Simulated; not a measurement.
Geometry optimisation, DFT PBE, scalar-relativistic, plane waves, PAW.

Input file:

```yaml
crystal:
  lattice:
    - [-3.894, -3.894, 0.0]
    - [3.894, -3.894, 0.0]
    - [0.0, 0.0, 6.818]
  atoms:
    - { symbol: Ca, position: [0.25, 0.75, 0.1962] }
    - { symbol: Ca, position: [0.25, 0.25, 0.8038] }
    - { symbol: Cl, position: [0.25, 0.75, 0.6432] }
    - { symbol: Cl, position: [0.25, 0.25, 0.3568] }
    - { symbol: F, position: [0.5, 0.5, 0.0] }
    - { symbol: F, position: [0.0, 0.5, 0.0] }
    - { symbol: Ca, position: [0.75, 0.25, 0.1962] }
    - { symbol: Ca, position: [0.75, 0.75, 0.8038] }
    - { symbol: Cl, position: [0.75, 0.25, 0.6432] }
    - { symbol: Cl, position: [0.75, 0.75, 0.3568] }
    - { symbol: F, position: [0.0, 0.0, 0.0] }
    - { symbol: F, position: [0.5, 0.0, 0.0] }
    - { symbol: Na, position: [0.01004241, 0.00053774, 0.70963738], spin: 1.0 }
magnetization:
  spin_polarized: true
basis:
  ecutwfc: 420.0
kpoints:
  mp_grid: { grid: [2, 2, 2] }
hamiltonian:
  xc: pbe
scf:
  occupations: { method: gaussian, width: 0.05 }
  lower_state_search: "off"
relax:
  f_tol: 0.03
  max_steps: 60
  adjacent_minimum: "off"
```

Command:

```bash
$ dft run input.yaml --threads 2 --pin off --max-ram 5120MiB --backend cpu --events-out ev --progress --plain --runs-dir out
```

Q: Where does it end, and by what steps?

A: The run converged. The force dipped under the threshold on the way, but the program's further checks kept it going. Limits of this set-up: coarse k mesh. After 21 steps the energy has fallen by 5.324 eV; Na13 moved furthest, 0.93 Å.

```csv
step,energy less start (eV),largest force component (eV/Å),accepted
0,0.0000,6.691,yes
1,-2.7662,2.855,yes
2,-4.2246,1.515,yes
3,-4.6745,0.981,yes
4,-5.0173,0.693,yes
5,-5.1870,0.447,yes
6,-5.2486,0.336,yes
7,-5.3008,0.256,yes
8,-5.3130,0.140,yes
9,-5.3202,0.079,yes
10,-5.3236,0.012,yes
11,-5.3236,0.012,yes
12,-5.3236,0.006,yes
13,-5.3237,0.003,yes
14,-5.3237,0.003,yes
15,-5.3237,0.007,yes
16,-5.2803,0.318,no
17,-5.3237,0.008,yes
18,-5.3154,0.106,no
19,-5.3237,0.010,yes
20,-5.3239,0.010,yes
21,-5.3239,0.005,yes
```

```xyz
13
Lattice="-3.8940 -3.8940 0.0000 3.8940 -3.8940 0.0000 0.0000 0.0000 6.8180" Properties=species:S:1:pos:R:3
Ca 1.923 -3.899 1.491
Ca -0.005 -2.101 6.093
Cl 1.579 -3.575 4.382
Cl -0.009 -1.922 2.096
F 0.002 -4.056 0.209
F 2.054 -1.945 0.091
Ca -1.923 -3.909 1.495
Ca 0.004 -5.696 5.541
Cl -1.596 -3.656 4.391
Cl 0.015 -5.942 2.526
F -0.007 0.055 -0.263
F -2.057 -1.952 0.081
Na -0.018 -0.385 3.976
```

Time of the run: 2.1 min on 2 threads of Arm Neoverse V1, with other jobs on the host, peak memory 0.61 GiB.
